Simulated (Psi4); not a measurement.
# MP2/cc-pV(D+d)Z (density fitting, density fitting for correlation, sweep point 2) run of BSiN2H5 (SMILES N[SiH]1BN1), part 2 of 2

Psi4 1.11. The steps go on from the part before.

**3. The doublet anion**

File job.in:

```
memory 1600 MB

molecule {
  -1 2
  N     -1.20526732     3.00107406     0.41233824
  Si     0.48925009     0.33164693     1.00249971
  B     -0.44200694    -3.07231673     0.20824782
  N      1.22926684    -1.83605790    -1.39537377
  H     -0.41819639     4.73055141     0.40232269
  H     -2.95137426     2.98066502    -0.33504844
  H      2.72347329     1.17333095     2.46647054
  H     -1.40085398    -5.10679588     0.21618467
  H      2.14294943    -2.28959217    -3.01014474
  units au
  symmetry c1
}

set {
  basis cc-pV(D+d)Z
  reference uhf
  puream true
  scf_type df
  num_frozen_docc 8
  maxiter 100
}

e_tot = energy('mp2')
```

On the command line:

```console
$ psi4 job.in job.out -n 1
```

job.out:

```text
Psi4 1.11 release

   => Loading Basis Set <=

    Name: CC-PV(D+D)Z
    Role: ORBITAL
    Keyword: BASIS

         ---------------------------------------------------------
                                   SCF
                              UHF Reference
                        1 Threads,   1525 MiB Core
         ---------------------------------------------------------

  ==> Geometry <==

    Molecular point group: c1
    Full point group: C1

    Geometry (in Bohr), charge = -1, multiplicity = 2:

       Center              X                  Y                   Z               Mass
    ------------   -----------------  -----------------  -----------------  -----------------
         N           -1.333743613474     3.094533158370     0.185885192609    14.003074004430
         SI           0.360773796526     0.425106028370     0.776046662609    27.976926534650
         B           -0.570483233474    -2.978857631630    -0.018205227391    11.009305360000
         N            1.100790546526    -1.742598801630    -1.621826817391    14.003074004430
         H           -0.546672683474     4.824010508370     0.175869642609     1.007825032230
         H           -3.079850553474     3.074124118370    -0.561501487391     1.007825032230
         H            2.594996996526     1.266790048370     2.240017492609     1.007825032230
         H           -1.529330273474    -5.013336781630    -0.010268377391     1.007825032230
         H            2.014473136526    -2.196133071630    -3.236597787391     1.007825032230

  Running in c1 symmetry.

  Rotational constants: A =      0.54307  B =      0.14094  C =      0.13840 [cm^-1]
  Rotational constants: A =  16280.91107  B =   4225.29415  C =   4148.98770 [MHz]
  Nuclear repulsion =  149.962674471596983

  Charge       = -1
  Multiplicity = 2
  Electrons    = 39
  Nalpha       = 20
  Nbeta        = 19

  ==> Algorithm <==

  SCF Algorithm Type is DF.
  DIIS enabled.
  MOM disabled.
  Fractional occupation disabled.
  Guess Type is SAD.
  Energy threshold   = 1.00e-08
  Density threshold  = 1.00e-08
  Integral threshold = 1.00e-12

  ==> Primary Basis <==

  Basis Set: CC-PV(D+D)Z
    Blend: CC-PV(D+D)Z
    Number of shells: 42
    Number of basis functions: 90
    Number of Cartesian functions: 95
    Spherical Harmonics?: true
    Max angular momentum: 2

   => Loading Basis Set <=

    Name: (CC-PV(D+D)Z AUX)
    Role: JKFIT
    Keyword: DF_BASIS_SCF

  ==> Integral Setup <==

  DFHelper Memory: AOs need 0.029 GiB; user supplied 1.118 GiB.
  SCF_SUBTYPE=INCORE selected. In-core MEM_DF algorithm will be used.
  Using in-core AOs.

  ==> MemDFJK: Density-Fitted J/K Matrices <==

    J tasked:                   Yes
    K tasked:                   Yes
    wK tasked:                   No
    Memory [MiB]:              1144
    Algorithm:                 Core
    Schwarz Cutoff:           1E-12
    Mask sparsity (%):       0.2716
    Fitting Condition:        1E-10

   => Auxiliary Basis Set <=

  Basis Set: (CC-PV(D+D)Z AUX)
    Blend: CC-PVDZ-JKFIT
    Number of shells: 153
    Number of basis functions: 437
    Number of Cartesian functions: 498
    Spherical Harmonics?: true
    Max angular momentum: 3

  Minimum eigenvalue in the overlap matrix is 3.0003583193E-03.
  Reciprocal condition number of the overlap matrix is 6.2117605985E-04.
    Using symmetric orthogonalization.

  ==> Pre-Iterations <==

  SCF Guess: Superposition of Atomic Densities via on-the-fly atomic UHF (no occupation information).

   -------------------------
    Irrep   Nso     Nmo
   -------------------------
     A         90      90
   -------------------------
    Total      90      90
   -------------------------

  ==> Iterations <==

                           Total Energy        Delta E     RMS |[F,P]|

   @DF-UHF iter SAD:  -424.69760365549018   -4.24698e+02   0.00000e+00
   @DF-UHF iter   1:  -425.10348035202026   -4.05877e-01   7.48861e-03 DIIS/ADIIS
   @DF-UHF iter   2:  -425.27625039456473   -1.72770e-01   4.49936e-03 DIIS/ADIIS
   @DF-UHF iter   3:  -425.35223645439100   -7.59861e-02   5.88776e-04 DIIS/ADIIS
   @DF-UHF iter   4:  -425.35447508162252   -2.23863e-03   2.39010e-04 DIIS/ADIIS
   @DF-UHF iter   5:  -425.35494152103234   -4.66439e-04   7.77039e-05 DIIS
   @DF-UHF iter   6:  -425.35506512392976   -1.23603e-04   4.54938e-05 DIIS
   @DF-UHF iter   7:  -425.35511915306319   -5.40291e-05   2.79218e-05 DIIS
   @DF-UHF iter   8:  -425.35514947928164   -3.03262e-05   1.49237e-05 DIIS
   @DF-UHF iter   9:  -425.35515954337478   -1.00641e-05   7.79425e-06 DIIS
   @DF-UHF iter  10:  -425.35516239785392   -2.85448e-06   3.89005e-06 DIIS
   @DF-UHF iter  11:  -425.35516307486984   -6.77016e-07   1.92956e-06 DIIS
   @DF-UHF iter  12:  -425.35516325750672   -1.82637e-07   9.44955e-07 DIIS
   @DF-UHF iter  13:  -425.35516330489895   -4.73922e-08   5.12884e-07 DIIS
   @DF-UHF iter  14:  -425.35516332017073   -1.52718e-08   2.93162e-07 DIIS
   @DF-UHF iter  15:  -425.35516332585922   -5.68849e-09   1.57812e-07 DIIS
   @DF-UHF iter  16:  -425.35516332724973   -1.39050e-09   7.59277e-08 DIIS
   @DF-UHF iter  17:  -425.35516332752354   -2.73815e-10   2.98969e-08 DIIS
   @DF-UHF iter  18:  -425.35516332754969   -2.61480e-11   1.18209e-08 DIIS
   @DF-UHF iter  19:  -425.35516332755299   -3.29692e-12   6.09936e-09 DIIS
  Energy and wave function converged.

  ==> Post-Iterations <==

   @Spin Contamination Metric:   2.124214241E-02
   @S^2 Expected:                7.500000000E-01
   @S^2 Observed:                7.712421424E-01
   @S   Expected:                5.000000000E-01
   @S   Observed:                5.000000000E-01

    Orbital Energies [Eh]
    ---------------------

    Alpha Occupied:

       1A    -68.570698     2A    -15.362283     3A    -15.291068
       4A     -7.330131     5A     -5.912931     6A     -4.021204
       7A     -4.019825     8A     -4.018128     9A     -0.961854
      10A     -0.913173    11A     -0.535797    12A     -0.491310
      13A     -0.461905    14A     -0.368945    15A     -0.331844
      16A     -0.270628    17A     -0.234623    18A     -0.221910
      19A     -0.111774    20A      0.071857

    Alpha Virtual:

      21A      0.335588    22A      0.364027    23A      0.388614
      24A      0.396385    25A      0.430709    26A      0.446558
      27A      0.487380    28A      0.504733    29A      0.517881
      30A      0.602256    31A      0.624387    32A      0.677592
      33A      0.708431    34A      0.740666    35A      0.797183
      36A      0.825046    37A      0.852499    38A      0.907949
      39A      0.917787    40A      0.949367    41A      0.952946
      42A      1.032964    43A      1.069299    44A      1.097873
      45A      1.160037    46A      1.185866    47A      1.245113
      48A      1.259263    49A      1.268857    50A      1.297717
      51A      1.311563    52A      1.328572    53A      1.418790
      54A      1.476955    55A      1.514196    56A      1.591720
      57A      1.667846    58A      1.674413    59A      1.759620
      60A      1.824462    61A      1.932115    62A      1.989605
      63A      2.007422    64A      2.029233    65A      2.066180
      66A      2.108571    67A      2.173310    68A      2.218608
      69A      2.241067    70A      2.405717    71A      2.472970
      72A      2.520918    73A      2.553270    74A      2.571864
      75A      2.649039    76A      2.686211    77A      2.757869
      78A      2.828417    79A      2.865869    80A      2.976818
      81A      3.005572    82A      3.173250    83A      3.325679
      84A      3.479396    85A      3.544375    86A      3.625256
      87A      3.648839    88A      3.745901    89A      3.810906
      90A      3.864563

    Beta Occupied:

       1A    -68.571558     2A    -15.362641     3A    -15.280218
       4A     -7.321110     5A     -5.914286     6A     -4.022116
       7A     -4.020563     8A     -4.020143     9A     -0.962020
      10A     -0.886135    11A     -0.526100    12A     -0.489810
      13A     -0.455606    14A     -0.351802    15A     -0.321089
      16A     -0.263910    17A     -0.214582    18A     -0.159947
      19A     -0.094317

    Beta Virtual:

      20A      0.333796    21A      0.369529    22A      0.393042
      23A      0.399496    24A      0.418053    25A      0.435312
      26A      0.448825    27A      0.502541    28A      0.518537
      29A      0.531025    30A      0.604083    31A      0.635059
      32A      0.702108    33A      0.721146    34A      0.754338
      35A      0.802848    36A      0.835997    37A      0.877156
      38A      0.916770    39A      0.937949    40A      0.953844
      41A      0.956907    42A      1.046899    43A      1.072834
      44A      1.103872    45A      1.166175    46A      1.195191
      47A      1.269766    48A      1.277138    49A      1.289500
      50A      1.306588    51A      1.329090    52A      1.373817
      53A      1.422736    54A      1.483448    55A      1.519368
      56A      1.594387    57A      1.673579    58A      1.683494
      59A      1.765938    60A      1.829580    61A      1.933612
      62A      1.990702    63A      2.011882    64A      2.030574
      65A      2.076698    66A      2.111906    67A      2.174757
      68A      2.223504    69A      2.245874    70A      2.408795
      71A      2.474517    72A      2.522506    73A      2.557539
      74A      2.588002    75A      2.653476    76A      2.687267
      77A      2.759967    78A      2.842134    79A      2.887941
      80A      2.977376    81A      3.010652    82A      3.180280
      83A      3.325647    84A      3.479294    85A      3.548380
      86A      3.625613    87A      3.648705    88A      3.748420
      89A      3.811471    90A      3.865186

    Final Occupation by Irrep:
              A
    DOCC [    19 ]
    SOCC [     1 ]
    NA   [    20 ]
    NB   [    19 ]

  @DF-UHF Final Energy:  -425.35516332755299

   => Energetics <=

    Nuclear Repulsion Energy =            149.9626744715969835
    One-Electron Energy =                -892.0395481437889202
    Two-Electron Energy =                 316.7217103446389501
    Total Energy =                       -425.3551633275529866

  UHF NO Occupations:
  HONO-2 :   18  A 1.9973738
  HONO-1 :   19  A 1.9934676
  HONO-0 :   20  A 1.0000000
  LUNO+0 :   21  A 0.0065324
  LUNO+1 :   22  A 0.0026262
  LUNO+2 :   23  A 0.0009228
  LUNO+3 :   24  A 0.0003962

Computation Completed

Properties will be evaluated at   0.000000,   0.000000,   0.000000 [a0]

Properties computed using the SCF density matrix

 Multipole Moments:

 ------------------------------------------------------------------------------------
     Multipole            Electronic (a.u.)      Nuclear  (a.u.)        Total (a.u.)
 ------------------------------------------------------------------------------------

 L = 1.  Multiply by 2.5417464519 to convert [e a0] to [Debye]
 Dipole X            :          0.2871761            0.0213621            0.3085383
 Dipole Y            :         -0.0983136            2.4761916            2.3778780
 Dipole Z            :          0.0211194           -0.6704448           -0.6493254
 Magnitude           :                                                    2.4841745

 ------------------------------------------------------------------------------------

	total time  =          4 seconds =       0.07 minutes

  //>>>>>>>>>>>>>>>>>>>>>>>>>>>>>>>>>>>//
  //               DFMP2               //
  //<<<<<<<<<<<<<<<<<<<<<<<<<<<<<<<<<<<//

   => Loading Basis Set <=

    Name: (CC-PV(D+D)Z AUX)
    Role: RIFIT
    Keyword: DF_BASIS_MP2

	 --------------------------------------------------------
	                          DF-MP2
	      2nd-Order Density-Fitted Moller-Plesset Theory
	              UMP2 Wavefunction,   1 Threads

	 --------------------------------------------------------

	 --------------------------------------------------------
	                 NBF =    90, NAUX =   314
	 --------------------------------------------------------
	   CLASS    FOCC     OCC    AOCC    AVIR     VIR    FVIR
	   ALPHA       8      20      12      70      70       0
	    BETA       8      19      11      71      71       0
	 --------------------------------------------------------

	-----------------------------------------------------------
	 ==================> DF-MP2 Energies <====================
	-----------------------------------------------------------
	 Reference Energy          =    -425.3551633275529866 [Eh]
	 Singles Energy            =      -0.0000000000000000 [Eh]
	 Same-Spin Energy          =      -0.1318541410494775 [Eh]
	 Opposite-Spin Energy      =      -0.3970426067982229 [Eh]
	 Correlation Energy        =      -0.5288967478477005 [Eh]
	 Total Energy              =    -425.8840600754006687 [Eh]
	-----------------------------------------------------------
	 ================> DF-SCS-MP2 Energies <==================
	-----------------------------------------------------------
	 SCS Same-Spin Scale       =       0.3333333333333333 [-]
	 SCS Opposite-Spin Scale   =       1.2000000000000000 [-]
	 SCS Same-Spin Energy      =      -0.0439513803498258 [Eh]
	 SCS Opposite-Spin Energy  =      -0.4764511281578674 [Eh]
	 SCS Correlation Energy    =      -0.5204025085076933 [Eh]
	 SCS Total Energy          =    -425.8755658360606731 [Eh]
	-----------------------------------------------------------

	total time  =          1 seconds =       0.02 minutes

    Psi4 run time: 0:00:04.95
```

Run time: 7.5 s. Hardware: 1 thread of Intel Xeon at 2.50GHz (Skylake/Cascade Lake), shared host; peak memory 0.29 GiB.

**4. What came out**

What follows sums up all 2 parts.

Level: MP2/cc-pV(D+d)Z (density fitting, density fitting for correlation, sweep point 2), 8 core orbitals frozen.

```
                                                                 quantity          value
                                            singlet BSiN2H5: total energy  -425.97881 Eh
                     singlet BSiN2H5: HOMO energy (Hartree–Fock orbitals)       -9.20 eV
                     singlet BSiN2H5: LUMO energy (Hartree–Fock orbitals)        3.77 eV
                   singlet BSiN2H5: HOMO–LUMO gap (Hartree–Fock orbitals)       12.97 eV
             singlet BSiN2H5: correlation energy (8 core orbitals frozen)     -515.0 mEh
                                              doublet anion: total energy  -425.88406 Eh
doublet anion: HOMO energy (Hartree–Fock orbitals) (highest over α and β)        1.96 eV
 doublet anion: LUMO energy (Hartree–Fock orbitals) (lowest over α and β)        9.08 eV
               doublet anion: correlation energy (8 core orbitals frozen)     -528.9 mEh
                         doublet anion: ⟨S²⟩ of the reference determinant          0.771
                        vertical electron affinity (to the doublet anion)      -2.578 eV
```

The anion lies 2.58 eV (59 kcal/mol) above the neutral: the electron isn't bound at this level, and such a value depends on the basis. The HOMO (doublet anion) lies at positive energy, 1.96 eV: the electron is unbound at this level or held by a compact basis; values depend on the basis.
